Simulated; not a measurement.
**MnN2: one candidate structure**

Where does MnN2 go from the start given, tetragonal zirconia type (P4_2/nmc, No. 137)?

Program: an electronic-structure code. Level of theory: DFT PBE, scalar-relativistic, plane waves, PAW. These are calculated values, not measurements.

## 1. The structure to begin with

It takes space group P4_2/nmc (No. 137, tetragonal). Conventional cell: a = 3.427 Å, b = 3.427 Å, c = 4.934 Å, α = 90.00°, β = 90.00°, γ = 90.00°. Around Mn (site symmetry -4m2) lie 8 N at 1.98 to 2.25 Å. N (site symmetry 2mm) is surrounded by 4 Mn at 1.98 to 2.25 Å.

As a file:

```
Mn N
1.0
     3.42723    0.00000    0.00000
     0.00000    3.42723    0.00000
     0.00000    0.00000    4.93390
Mn N
2 4
Direct
  0.00000 0.00000 0.00000
  0.50000 0.50000 0.50000
  0.00000 0.50000 0.20300
  0.00000 0.50000 0.70300
  0.50000 0.00000 0.29700
  0.50000 0.00000 0.79700
```

## 2. A first look at the start

File input.yaml:

```yaml
crystal:
  lattice:
    - [3.4272321654, 0.0, 0.0]
    - [0.0, 3.4272321654, 0.0]
    - [0.0, 0.0, 4.9338953088]
  atoms:
    - { symbol: Mn, position: [0.0, 0.0, 0.0], spin: 4.0 }
    - { symbol: Mn, position: [0.5, 0.5, 0.5], spin: 4.0 }
    - { symbol: "N", position: [0.0, 0.5, 0.203] }
    - { symbol: "N", position: [0.0, 0.5, 0.703] }
    - { symbol: "N", position: [0.5, 0.0, 0.297] }
    - { symbol: "N", position: [0.5, 0.0, 0.797] }
basis:
  ecutwfc: 420
kpoints:
  mp_grid: { grid: [6, 6, 4] }
hamiltonian:
  xc: pbe
scf:
  occupations: { method: gaussian, width: 0.1 }
  lower_state_search: "off"
output:
  forces: true
  stress: true
  eigenvalues: true
  populations: true
magnetization:
  spin_polarized: true
```

Started as:

```bash
> dft run input.yaml --threads 1 --pin off --max-ram 2560MiB --backend cpu --events-out ev --progress --plain --runs-dir out
```

Standard output, shortened:

```text
[...]
SCF converged after 14 iterations
Magnetization: 2.8733 μB (26.4367 up, 23.5633 down)
Absolute magnetization: 6.1268 μB (∫|ρ↑−ρ↓|, with the PAW one-centre terms)
Spin contamination: 0.8468 ħ² per cell (⟨S²⟩ above its minimum at these occupations)
Per-site moments (μB) at R_I (Å): [(1.975731560501569, 0.8187521369746245), (1.9757315605015688, 0.8187521369746245), (-0.35806967921406824, 0.8187521369746245), (-0.3580696792140682, 0.8187521369746245), (-0.35806967921406807, 0.8187521369746245), (-0.358069679214068, 0.8187521369746245)]
Free energy (F): -9328.434422 eV
[...]
E sigma→0 (E₀):  -9328.425944 eV
Entropy (-TS):   -0.016956 eV (-2.826 meV/atom)
[...]
  atom   4  N      0.00000000     0.00000000    -0.31364384
  atom   5  N      0.00000000     0.00000000     0.31364384
  atom   6  N     -0.00000000     0.00000000     0.31364384
[...]
--- Stress (GPa, compression-positive) ---
      -21.988394      -0.000000      -0.000000
       -0.000000     -21.988394      -0.000000
       -0.000000      -0.000000     -18.463253
  P = ⅓ Tr σ = -20.8133 GPa (-208.133 kbar)
--- Band table (eV; the first three rows and the last of 60) ---
[...]
--- Löwdin populations: 6 sites ---
  site symbol       q [e]    m [muB]
     0     Mn     13.8725     2.2672
     1     Mn     13.8725     2.2672
     2      N      5.5226    -0.4238
     3      N      5.5226    -0.4238
     4      N      5.5226    -0.4238
     5      N      5.5226    -0.4238
  spilling = 0.003290 (of n_electrons = 50.000000)
```

It took 11 s on 1 thread of Arm Neoverse V2, shared host; peak memory 0.37 GiB.

Per atom:

| atom | moment in the atom's sphere (μB) | Löwdin electrons |
| --- | --- | --- |
| Mn1 | 1.98 | 13.87 |
| Mn2 | 1.98 | 13.87 |
| N3 | -0.36 | 5.52 |
| N4 | -0.36 | 5.52 |
| N5 | -0.36 | 5.52 |
| N6 | -0.36 | 5.52 |

The Löwdin counts miss 0.16 of the 50 electrons, which the atomic orbitals do not span, so they are no charges.

Read-out: pressure -20.8 GPa, largest force 0.31 eV/Å, gap on this mesh none (metal). With stress or forces this large, a rough relaxation on a coarse mesh goes ahead of the careful one.

## 3. A loose first relaxation

File input.yaml:

```yaml
crystal:
  lattice:
    - [3.4272321654, 0.0, 0.0]
    - [0.0, 3.4272321654, 0.0]
    - [0.0, 0.0, 4.9338953088]
  atoms:
    - { symbol: Mn, position: [0.0, 0.0, 0.0], spin: 2.17 }
    - { symbol: Mn, position: [0.5, 0.5, 0.5], spin: 2.17 }
    - { symbol: "N", position: [0.0, 0.5, 0.203], spin: -0.39 }
    - { symbol: "N", position: [0.0, 0.5, 0.703], spin: -0.39 }
    - { symbol: "N", position: [0.5, 0.0, 0.297], spin: -0.39 }
    - { symbol: "N", position: [0.5, 0.0, 0.797], spin: -0.39 }
basis:
  ecutwfc: 420
kpoints:
  mp_grid: { grid: [6, 6, 4] }
hamiltonian:
  xc: pbe
scf:
  occupations: { method: gaussian, width: 0.1 }
  lower_state_search: "off"
output:
  forces: true
  stress: true
  eigenvalues: true
  populations: true
magnetization:
  spin_polarized: true
relax:
  adjacent_minimum: "off"
  f_tol: 0.04
  max_steps: 70
  cell: { stress_tol: 0.4 }
```

Started as:

```bash
> dft run input.yaml --threads 1 --pin off --max-ram 2560MiB --backend cpu --events-out ev --progress --plain --runs-dir out
```

Standard output:

```text
Warning: RAYON_NUM_THREADS=1 ignored (pool sized by the plan → 1); use --threads N
Engine: dft, aarch64-unknown-linux-gnu
Pseudopotentials: kind: paw
Pseudopotential: Mn, paw, valence charge 15, recommended cutoff 420 eV (normal), Mn.paw
Pseudopotential: N, paw, valence charge 5, recommended cutoff 420 eV (normal), N.paw
Functional definition: PBE
  parameter kappa = 0.804
  parameter beta = 0.06672455060314922
  exchange = pbe_x(kappa = kappa, mu = beta*pi^2/3)
  correlation = pbe_c(beta = beta)
Crystal: 6 atoms, lattice volume = 57.953 Å³
Basis set: ecut = 420 eV, 1133 PW (Γ), exchange–correlation on 48×48×72 points (8 copies of the dense FFT grid, shifted against one another)
Bands: 34, of which v1, the nominal top of the filled ones, is band 25 counted from 1 (24 counted from 0)
Symmetry: 16 space group operations
Space group: P42/nmc (ITA 137), of the structure as read, at distance tolerance 3.9e-5 Å
Magnetic group: BNS 137.507 (UNI 1167), of the structure as read, at distance tolerance 3.9e-5 Å
k-points: 30 of 144
Non-local potential: Mn, projectors of the file, l = 0: 3, l = 1: 2, l = 2: 3, l = 3: 1
Non-local potential: N, projectors of the file, l = 0: 2, l = 1: 2, l = 2: 1
PAW form: soft (Blöchl's): semilocal exchange-correlation on the pseudo side does not see the compensation charge
PAW one-centre angular grid: Mn, 590 points (default); XC on 64 Gauss nodes
PAW one-centre angular grid: N, 110 points (default); XC on 64 Gauss nodes
Initial density: superposition of atomic densities (chi_scale 0.1, normalization cell, long waves kept (reshape's long-wave potential 0.00 eV rms))
Starting moments: Σ|m| = 5.9 μB on 6 of 6 sites
Initial wavefunctions: pseudopotential atomic-orbital guess
Functional: x = pbe(κ = 0.804, μ = 0.2195149727645171), c = pbe(β = 0.06672455060314922)
SCF iter   1: F=—  HF=-9331.111285 eV  |F-HF|=—  |Δ(HF+E_count)|=         —  Δρ=1.76e-1 (↑1.12e-1 ↓1.76e-1)  dr2=5.05e1  dr2_m=6.25e-1  M=2.054 μB ∫|m|=3.859 μB  β_m=0.30  ethr=3.10e-3  ⟨swp⟩=4.6  Hψ=6692  notcnv=0
preconditioner: auto → Kerker (q_TF=auto, 2.662 Å⁻¹)  [metal: Δε(μ)=0.019 eV  Ē_g=7.239 eV  σ=0.100 eV  W_gap=0.11  n_scr=20 (ndim 8)  ℏωp=28.4 eV  f_vac=0.000  D(μ)=5.39/eV (n_scr^D=66)]
spin=Collinear: Kerker preconditioning applied to the charge; magnetization (m = ρ↑ − ρ↓) channel mixes plain (no charge-response kernel on spin).
SCF iter   2: F=—  HF=-9332.174742 eV  |F-HF|=—  |Δ(HF+E_count)|=    1.06e0  Δρ=1.88e-1 (↑1.88e-1 ↓1.39e-1)  dr2=5.60e1  dr2_m=6.07e-1  M=2.000 μB ∫|m|=4.252 μB  β_m=0.30  ethr=3.10e-3  ⟨swp⟩=3.1  Hψ=4750  notcnv=0  defer=189
SCF iter   3: F=—  HF=-9328.182248 eV  |F-HF|=—  |Δ(HF+E_count)|=    3.99e0  Δρ=3.08e-2 (↑2.33e-2 ↓3.08e-2)  dr2=6.23e-1  dr2_m=1.55e-1  M=2.689 μB ∫|m|=5.014 μB  β_m=1.00  ethr=3.10e-3  ⟨swp⟩=3.1  Hψ=4445  notcnv=0  defer=189
SCF iter   4: F=—  HF=-9328.397079 eV  |F-HF|=—  |Δ(HF+E_count)|=   2.15e-1  Δρ=3.72e-2 (↑3.72e-2 ↓2.03e-2)  dr2=1.82e0  dr2_m=4.56e-2  M=2.852 μB ∫|m|=5.270 μB  β_m=1.00  ethr=1.25e-3  ⟨swp⟩=2.7  Hψ=4143  notcnv=0  defer=200
SCF iter   5: F=—  HF=-9328.303774 eV  |F-HF|=—  |Δ(HF+E_count)|=   9.33e-2  Δρ=8.49e-3 (↑6.68e-3 ↓8.49e-3)  dr2=3.13e-2  dr2_m=1.99e-2  M=2.836 μB ∫|m|=5.467 μB  β_m=1.00  ethr=1.25e-3  ⟨swp⟩=2.2  Hψ=2830  notcnv=0  defer=196
SCF iter   6: F=—  HF=-9328.340197 eV  |F-HF|=—  |Δ(HF+E_count)|=   3.64e-2  Δρ=6.97e-3 (↑2.94e-3 ↓6.97e-3)  dr2=5.02e-2  dr2_m=3.42e-3  M=2.827 μB ∫|m|=5.602 μB  β_m=0.30  ethr=6.26e-5  ⟨swp⟩=2.1  Hψ=3909  notcnv=0  defer=197
Mixer restart at iter 6: flushing history
spin-set hold released at iteration 6 (site moments contracting): the magnetisation degrees of freedom join the quasi-Newton model from the next iteration; the mixer history was flushed
SCF iter   7: F=—  HF=-9328.381091 eV  |F-HF|=—  |Δ(HF+E_count)|=   4.09e-2  Δρ=8.67e-3 (↑8.67e-3 ↓2.50e-3)  dr2=5.10e-2  dr2_m=7.41e-3  M=2.871 μB ∫|m|=5.652 μB  β_m=0.39  ethr=6.26e-5  ⟨swp⟩=2.0  Hψ=2913  notcnv=0  defer=197
SCF iter   8: F=—  HF=-9328.409341 eV  |F-HF|=—  |Δ(HF+E_count)|=   2.83e-2  Δρ=8.16e-3 (↑2.03e-3 ↓8.16e-3)  dr2=5.72e-2  dr2_m=5.80e-3  M=2.852 μB ∫|m|=5.719 μB  β_m=0.21  ethr=6.26e-5  ⟨swp⟩=2.2  Hψ=3061  notcnv=0  defer=195
SCF iter   9: F=—  HF=-9328.426569 eV  |F-HF|=—  |Δ(HF+E_count)|=   1.72e-2  Δρ=3.87e-3 (↑3.62e-3 ↓3.87e-3)  dr2=1.18e-3  dr2_m=7.12e-3  M=2.887 μB ∫|m|=5.819 μB  β_m=0.48  ethr=6.26e-5  ⟨swp⟩=1.9  Hψ=2379  notcnv=0  defer=193
SCF iter  10: F=—  HF=-9328.433134 eV  |F-HF|=—  |Δ(HF+E_count)|=   6.57e-3  Δρ=1.34e-3 (↑1.33e-3 ↓1.34e-3)  dr2=9.65e-5  dr2_m=9.26e-4  M=2.892 μB ∫|m|=5.985 μB  β_m=0.81  ethr=2.37e-6  ⟨swp⟩=2.0  Hψ=3250  notcnv=0  defer=193
SCF iter  11: F=—  HF=-9328.434307 eV  |F-HF|=—  |Δ(HF+E_count)|=   1.17e-3  Δρ=5.98e-4 (↑3.42e-4 ↓5.98e-4)  dr2=1.53e-4  dr2_m=8.66e-5  M=2.885 μB ∫|m|=6.083 μB  β_m=0.90  ethr=1.93e-7  ⟨swp⟩=2.5  Hψ=3595  notcnv=0  defer=195
SCF iter  12: F=—  HF=-9328.434419 eV  |F-HF|=—  |Δ(HF+E_count)|=   1.12e-4  Δρ=2.57e-4 (↑2.57e-4 ↓1.24e-4)  dr2=7.95e-5  dr2_m=2.59e-6  M=2.876 μB ∫|m|=6.121 μB  β_m=0.95  ethr=1.93e-7  ⟨swp⟩=2.0  Hψ=2864  notcnv=0  defer=195
SCF iter  13: F=—  HF=-9328.434422 eV  |F-HF|=—  |Δ(HF+E_count)|=   2.29e-6  Δρ=7.24e-5 (↑7.24e-5 ↓4.69e-5)  dr2=7.16e-6  dr2_m=1.73e-7  M=2.874 μB ∫|m|=6.125 μB  β_m=0.98  ethr=1.59e-7  ⟨swp⟩=1.5  Hψ=2046  notcnv=0  defer=195
SCF iter  14: F=—  HF=-9328.434422 eV  |F-HF|=—  |Δ(HF+E_count)|=   3.80e-7  Δρ=3.33e-5 (↑3.33e-5 ↓1.97e-5)  dr2=1.48e-6  dr2_m=5.52e-8  M=2.873 μB ∫|m|=6.127 μB  β_m=0.94  ethr=1.43e-8  ⟨swp⟩=2.3  Hψ=2608  notcnv=0  defer=195
SCF iter  15: F=—  HF=-9328.434422 eV  |F-HF|=—  |Δ(HF+E_count)|=   4.03e-8  Δρ=9.24e-6 (↑9.24e-6 ↓9.18e-6)  dr2=2.06e-7  dr2_m=1.64e-9  M=2.873 μB ∫|m|=6.127 μB  β_m=0.93  ethr=2.96e-9  ⟨swp⟩=1.5  Hψ=2058  notcnv=0  defer=195
iter 16 did not close the SCF: its close was put off until two iterations running show no level that it waits for move by more than its bar (scf_convergence_deferred on its scf_iter line)
SCF iter  16: F=-9328.434422 eV  HF=-9328.434422 eV  |F-HF|=4.03e-9  |Δ(HF+E_count)|=   1.49e-8  Δρ=1.66e-6 (↑1.63e-6 ↓1.66e-6)  dr2=7.25e-9  dr2_m=3.94e-11  M=2.873 μB ∫|m|=6.127 μB  β_m=0.97  ethr=2.00e-10  ⟨swp⟩=8.2  Hψ=6886  notcnv=0
iter 17 did not close the SCF: its close was put off until two iterations running show no level that it waits for move by more than its bar (scf_convergence_deferred on its scf_iter line)
SCF iter  17: F=-9328.434422 eV  HF=-9328.434422 eV  |F-HF|=4.37e-11  |Δ(HF+E_count)|=  7.09e-11  Δρ=2.52e-7 (↑2.36e-7 ↓2.52e-7)  dr2=1.03e-10  dr2_m=1.48e-11  M=2.873 μB ∫|m|=6.127 μB  β_m=0.98  ethr=1.45e-11  ⟨swp⟩=1.1  Hψ=4809  notcnv=0
SCF iter  18: F=-9328.434422 eV  HF=-9328.434422 eV  |F-HF|=3.64e-12  |Δ(HF+E_count)|=  1.09e-10  Δρ=6.18e-8 (↑6.18e-8 ↓3.95e-8)  dr2=8.94e-13  dr2_m=1.03e-12  M=2.873 μB ∫|m|=6.127 μB  ethr=1.00e-12  ⟨swp⟩=1.0  Hψ=4497  notcnv=0
SCF 1 converged in 18 iterations: F = -9328.434422 eV  dr2 = 8.94e-13
relax step   1: F+E_penalty+E_count = -9328.43442206 eV  Δ(F+E_penalty+E_count) = +0.000e0 eV  max|allowed force component| = 3.137e-1 eV/Å  Δτ_max = 0.0000 Å  P = -20.813 GPa  Ω = 57.953 Å³  (18 SCF iters, dr2 threshold 1.00e-7 eV, accepted)
[... from here on, the SCF cycles and remarks between the steps are left out ...]
relax step   2: F+E_penalty+E_count = -9328.81210378 eV  Δ(F+E_penalty+E_count) = -3.777e-1 eV  max|allowed force component| = 1.961e-1 eV/Å  Δτ_max = 0.0069 Å  P = -10.845 GPa  Ω = 54.329 Å³  energy of the carried Pulay correction = +1.420e-2 eV  (12 SCF iters, dr2 threshold 6.00e-7 eV, accepted)
relax step   3: F+E_penalty+E_count = -9328.91293477 eV  Δ(F+E_penalty+E_count) = -1.008e-1 eV  max|allowed force component| = 8.784e-2 eV/Å  Δτ_max = 0.0012 Å  P = +3.751 GPa  Ω = 50.936 Å³  energy of the carried Pulay correction = +2.836e-2 eV  (12 SCF iters, dr2 threshold 6.00e-7 eV, accepted)
relax step   4: F+E_penalty+E_count = -9328.92122696 eV  Δ(F+E_penalty+E_count) = -8.292e-3 eV  max|allowed force component| = 1.206e-1 eV/Å  Δτ_max = 0.0074 Å  P = -0.374 GPa  Ω = 51.808 Å³  energy of the carried Pulay correction = +2.464e-2 eV  (9 SCF iters, dr2 threshold 6.00e-7 eV, accepted)
relax step   5: F+E_penalty+E_count = -9328.92448406 eV  Δ(F+E_penalty+E_count) = -3.257e-3 eV  max|allowed force component| = 1.139e-1 eV/Å  Δτ_max = 0.0086 Å  P = -0.607 GPa  Ω = 51.911 Å³  energy of the carried Pulay correction = +2.420e-2 eV  (7 SCF iters, dr2 threshold 6.00e-7 eV, accepted)
relax step   6: F+E_penalty+E_count = -9328.89035022 eV  Δ(F+E_penalty+E_count) = +3.413e-2 eV  max|allowed force component| = 3.282e-1 eV/Å  Δτ_max = 0.0948 Å  P = +1.313 GPa  Ω = 52.528 Å³  energy of the carried Pulay correction = +2.161e-2 eV  (9 SCF iters, dr2 threshold 6.00e-7 eV, rejected (line search))
relax step   7: F+E_penalty+E_count = -9328.92977352 eV  Δ(F+E_penalty+E_count) = -5.289e-3 eV  max|allowed force component| = 5.577e-2 eV/Å  Δτ_max = 0.0426 Å  P = +0.120 GPa  Ω = 52.127 Å³  energy of the carried Pulay correction = +2.329e-2 eV  (11 SCF iters, accepted)
relax step   8: F+E_penalty+E_count = -9328.93132382 eV  Δ(F+E_penalty+E_count) = -1.550e-3 eV  max|allowed force component| = 6.853e-3 eV/Å  Δτ_max = 0.0130 Å  P = -0.009 GPa  Ω = 52.033 Å³  energy of the carried Pulay correction = +2.369e-2 eV  (6 SCF iters, dr2 threshold 1.94e-7 eV, accepted)
relax step   9: F+E_penalty+E_count = -9328.91730450 eV  Δ(F+E_penalty+E_count) = +1.402e-2 eV  max|allowed force component| = 7.303e-3 eV/Å  Δτ_max = 0.0000 Å  P = -0.491 GPa  Ω = 52.033 Å³  stress off target by 5.47e-1 GPa  SCF on the basis re-selected at this cell (its energy is not comparable with the rows above)  (8 SCF iters)
relax step  10: F+E_penalty+E_count = -9328.91789981 eV  Δ(F+E_penalty+E_count) = -5.953e-4 eV  max|allowed force component| = 3.055e-4 eV/Å  Δτ_max = 0.0004 Å  P = +0.012 GPa  Ω = 51.934 Å³  energy of the carried Pulay correction = +4.157e-4 eV  (6 SCF iters, dr2 threshold 6.00e-7 eV, accepted)
relax step  11: F+E_penalty+E_count = -9328.91752767 eV  Δ(F+E_penalty+E_count) = +3.721e-4 eV  max|allowed force component| = 3.215e-4 eV/Å  Δτ_max = 0.0000 Å  P = +0.001 GPa  Ω = 51.934 Å³  stress off target by 1.95e-2 GPa  SCF on the basis re-selected at this cell (its energy is not comparable with the rows above)  (5 SCF iters)
basis re-selected at this cell: Δ(F+E_penalty+E_count) = +3.721e-4 eV, ΔP = -0.011 GPa vs the last step (what re-selecting the basis moved, of the pressure what is left beyond the Pulay correction that the steps carried, after the strain that the cell walked since its last selection, with what the two solves' SCF thresholds leave and, on support functions, any second-order correction that the steps lacked; it is no measure of the basis error at this ecutwfc). This SCF's stress stands 1.95e-2 GPa from its target on what of the cell is left free (relax.cell.stress_tol is 4.00e-1 GPa) and its largest allowed force component is 3.21e-4 eV/Å (relax.f_tol is 4.00e-2 eV/Å): within both
SCF converged after 5 iterations
Magnetization: 2.5118 μB (26.2559 up, 23.7441 down)
Absolute magnetization: 4.7966 μB (∫|ρ↑−ρ↓|, with the PAW one-centre terms)
Spin contamination: 0.5316 ħ² per cell (⟨S²⟩ above its minimum at these occupations)
Per-site moments (μB) at R_I (Å): [(1.565466699750628, 0.7802407541251036), (1.5654666997506277, 0.7802407541251037), (-0.24911237391838642, 0.7802407541251037), (-0.2491123739183865, 0.7802407541251039), (-0.2491123739183866, 0.7802407541251037), (-0.24911237391838642, 0.7802407541251036)]
Free energy (F): -9328.917528 eV
Harris-Foulkes:  -9328.917528 eV  (|F-HF|=4.47e-10)
Internal energy: -9328.906589 eV  (E = F + TS)
E sigma→0 (E₀):  -9328.912058 eV
Entropy (-TS):   -0.010939 eV (-1.823 meV/atom)
Fermi energy:    13.004038 eV
--- Per-component energies (eV) ---
  E_band       = -456.778398
  E_kinetic    = 1116.751784
  E_local      = -4606.958659  (includes V_loc(G=0)·N_el)
  E_nonlocal   = 656.695110
  E_hartree    = 1811.369428
  E_xc         = -466.277890
  E_vxc        = -594.793406  (∫ρ·V_xc dr)
  E_paw        = -3095.051570  (= ΣΔE_a)
  E_vpaw       = -651.212756  (= ΣTr[D̂ρ^β])
  E_aug_tail   = 0.000333  (compensation charges beyond the density's cutoff)
  E_ewald      = -4745.435126
  E_smearing   = -0.010939  (= −TS)
  E_closure    = 0.000000  (closes the sum)
  Σ components = -9328.917528   (vs F -9328.917528, Δ=0.00e0)
--- Forces (eV/Å), atoms counted from 1 ---
  atom   1  Mn     0.00000000    -0.00000000    -0.00000000
  atom   2  Mn    -0.00000000     0.00000000     0.00000000
  atom   3  N     -0.00000000    -0.00000000     0.00032148
  atom   4  N     -0.00000000     0.00000000     0.00032148
  atom   5  N      0.00000000     0.00000000    -0.00032148
  atom   6  N      0.00000000    -0.00000000    -0.00032148
  max |Σ_I F_I| component: 8.33e-17 eV/Å
--- Stress (GPa, compression-positive) ---
       -0.008896       0.000000       0.000000
        0.000000      -0.008896       0.000000
        0.000000       0.000000       0.019491
  P = ⅓ Tr σ = 0.0006 GPa (0.006 kbar)
--- Band table (eV; the first three rows and the last of 60) ---
  k-point 0 ↑: bands = ["-67.9965", "-67.9924", "-36.7401", "-36.7104", "-36.7104", "-36.6994", "-36.6963", "-36.6963", "-4.2916", "-1.4397", "-0.0747", "1.5674", "6.5525", "6.6726", "6.8498", "6.8498", "8.7227", "8.7227", "9.8116", "9.8116", "10.0175", "10.8286", "11.1817", "11.8302", "12.8311", "14.1953", "14.1953", "14.9718", "15.5909", "16.1423", "16.1423", "16.2416", "16.2416", "16.4329"]
[... 3 lines left out ...]
--- Relaxed structure (9 steps of the walk, 8 accepted, 2 SCFs on fresh bases) ---
  F+E_penalty+E_count = -9328.91752767 eV   max|allowed force component| = 3.215e-4 eV/Å   (the final SCF, on the basis selected at the relaxed cell)
  cell:  # Å, volume = 51.9337 Å³
    - [3.2787310185295966, 7.67545620060745e-34, 3.411311753663574e-33]
    - [7.67545620060745e-34, 3.2787310185295966, 3.6245209836201845e-34]
    - [3.8213505076005105e-33, 5.217915278185896e-34, 4.8310082334779265]
  atoms:
    - { symbol: Mn, position: [3.9029239235383815e-34, -2.9414521882778143e-35, 1.9044625473605887e-19] }
    - { symbol: Mn, position: [0.5000000000000001, 0.5000000000000001, 0.5] }
    - { symbol: N, position: [-4.113631932227085e-34, 0.5000000000000001, 0.19530449462268437] }
    - { symbol: N, position: [-5.709848023295847e-36, 0.5000000000000001, 0.6953044946226844] }
    - { symbol: N, position: [0.5000000000000001, 4.960956675752133e-35, 0.30469550537731566] }
    - { symbol: N, position: [0.5000000000000001, -3.117061274145146e-35, 0.8046955053773158] }
--- Löwdin populations: 6 sites ---
  site symbol       q [e]    m [muB]
     0     Mn     13.9414     1.8270
     1     Mn     13.9414     1.8270
     2      N      5.4891    -0.2929
     3      N      5.4891    -0.2929
     4      N      5.4891    -0.2929
     5      N      5.4891    -0.2929
  spilling = 0.003216 (of n_electrons = 50.000000)
```

Wall time 88 s (1 thread of Arm Neoverse V2, shared host); peak memory 0.39 GiB.

Relaxation path:

| step | energy from step 1 (eV/cell) | largest force component (eV/Å) | pressure (GPa) | volume (Å³) |
| --- | --- | --- | --- | --- |
| 1 | 0.0000 | 0.3137 | -20.81 | 57.95 |
| 2 | -0.3777 | 0.1961 | -10.84 | 54.33 |
| 3 | -0.4785 | 0.0878 | 3.75 | 50.94 |
| 4 | -0.4868 | 0.1206 | -0.37 | 51.81 |
| 5 | -0.4901 | 0.1139 | -0.61 | 51.91 |
| 6 | -0.4559 | 0.3282 | 1.31 | 52.53 |
| 7 | -0.4954 | 0.0558 | 0.12 | 52.13 |
| 8 | -0.4969 | 0.0069 | -0.01 | 52.03 |
| 9 | -0.4829 | 0.0073 | -0.49 | 52.03 |
| 10 | -0.4835 | 0.0003 | 0.01 | 51.93 |
| 11 | -0.4831 | 0.0003 | 0.00 | 51.93 |

Step 1 is the start. Steps 9, 11 each repeat the geometry before them on a plane-wave basis chosen anew, so the energy can jump there without any move. Step 6 was tried and not accepted.

|  | before | after | change |
| --- | --- | --- | --- |
| a (Å) | 3.427 | 3.279 | -4.3 % |
| b (Å) | 3.427 | 3.279 | -4.3 % |
| c (Å) | 4.934 | 4.831 | -2.1 % |
| volume (Å³/atom) | 9.66 | 8.66 | -10.4 % |
| shortest distance (Å) | 1.985 | 1.891 | -4.7 % |
| space group (0.01 Å) | P4_2/nmc | P4_2/nmc | same |

The run keeps the 16 symmetry operations of the start, so it could not have lowered the symmetry.

Site by site:

```
atom  moment in the atom's sphere (μB)  Löwdin electrons
 Mn1                              1.57             13.94
 Mn2                              1.57             13.94
  N3                             -0.25              5.49
  N4                             -0.25              5.49
  N5                             -0.25              5.49
  N6                             -0.25              5.49
```

The Löwdin counts miss 0.16 of the 50 electrons, which the atomic orbitals do not span, so they are no charges.

(Part 1 of 3 ends here.)
